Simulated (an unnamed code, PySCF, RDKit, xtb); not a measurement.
**SiNH4O2F: a search for the lowest isomer**

Only the formula SiNH4O2F is given. Aim: find the structure of lowest free energy at 298.15 K, then its properties.

Plan: many cheap relaxations first (GFN2-xTB), then density-functional screening, relaxation at B3LYP/6-31G*, vibrations and a final energy. The numbers are computed, not measured.

9 further runs of the same task are left out: 9 set aside as unsound or not needed.

## Step 1: Possible bonding patterns

A program enumerates the bonding patterns with one Lewis structure each (two rings at most, one unusual centre or charged pair), with their diastereomers. O–O, O–halogen and N–halogen bonds and N–N–N chains are not drawn. That gives 16 candidates.

c026 ONO[SiH2]F; c051 [O-][NH2+]O[SiH2]F; c262 ON[OH+][SiH-]F; c269 ON[Si@H](O)F; c326 [O-][NH2+][Si@H](O)F; c460 NO[Si-]([OH2+])F; c499 O[NH+](O)[SiH-]F; c574 N[Si](O)(O)F; c605 ON(O)[SiH2]F; c607 [O-][N@H+](O)[SiH2]F; c624 NO[Si@H](O)F; c736 O[NH2+][Si-](O)F; c831 N[OH+][Si-](O)F; c913 ON[Si-]([OH2+])F; c918 O=[Si@H-](F)[NH2+]O; c935 [NH3+][Si@-](=O)(O)F.

Candidates are built by distance geometry, with a force field where one applies, in up to four conformers (letters a to d). 5 starts with atoms placed at random are added, to find patterns that the rules miss.

Q: Predict the outcome of this search (final energies at CCSD(T)/def2-SVP + MP2/def2-TZVPP - MP2/def2-SVP).

| quantity | value |
| --- | --- |
| lowest structure found | N[Si](O)(O)F, singlet, C1 |
| next finalist | [NH3][Si]([O])([OH])[F] ‡, singlet, 28.4 kcal/mol higher in G |
| share at equilibrium, among the finalists | 100.0 % |
| harmonic wavenumbers, lowest and highest (B3LYP/6-31G*) | 147 and 3804 cm⁻¹ |
| rotational constants, same geometry | 0.136, 0.1245, 0.1229 cm⁻¹ |
| dipole moment (PBE0/def2-TZVPD) | 1.57 D |
| HOMO energy (PBE0/def2-TZVPD) | -8.15 eV |
| LUMO energy (PBE0/def2-TZVPD) | -0.35 eV |
| HOMO–LUMO gap (PBE0/def2-TZVPD) | 7.80 eV |
| lowest excitation (TD-PBE0/def2-SVPD) | 6.83 eV (f = 0.050) |
| strongest of the states computed, same level | 9.25 eV (f = 0.070) |
| lowest triplet excitation, same level, Tamm-Dancoff | 6.51 eV |
| vertical ionisation energy | 10.58 eV |
| vertical electron affinity | -0.67 eV (unbound: the value depends on the basis) |
| vertical triplet less singlet | +6.38 eV |

The lowest structure found is `N[Si](O)(O)F`. Among the finalists first place is clear (28.4 kcal/mol); structures outside the list aren't covered. GFN2-xTB, HF/STO-3G, r2SCAN-D4/def2-SVP, B3LYP/6-31G*, HF/def2-SVP and MP2/def2-SVP already put its bonding pattern lowest among the structures in one piece. The search is not exhaustive (a finite list of starts, one conformer a finalist), so a lower isomer can't be ruled out. Patterns outside the rules of the enumeration were met only by chance. The lowest isomer need not be the one that is made and kept in a bottle, which depends on barriers.

‡ marks the bonded skeleton alone, with all bonds drawn single: no Lewis structure was assigned that passes a check against the bond lengths.
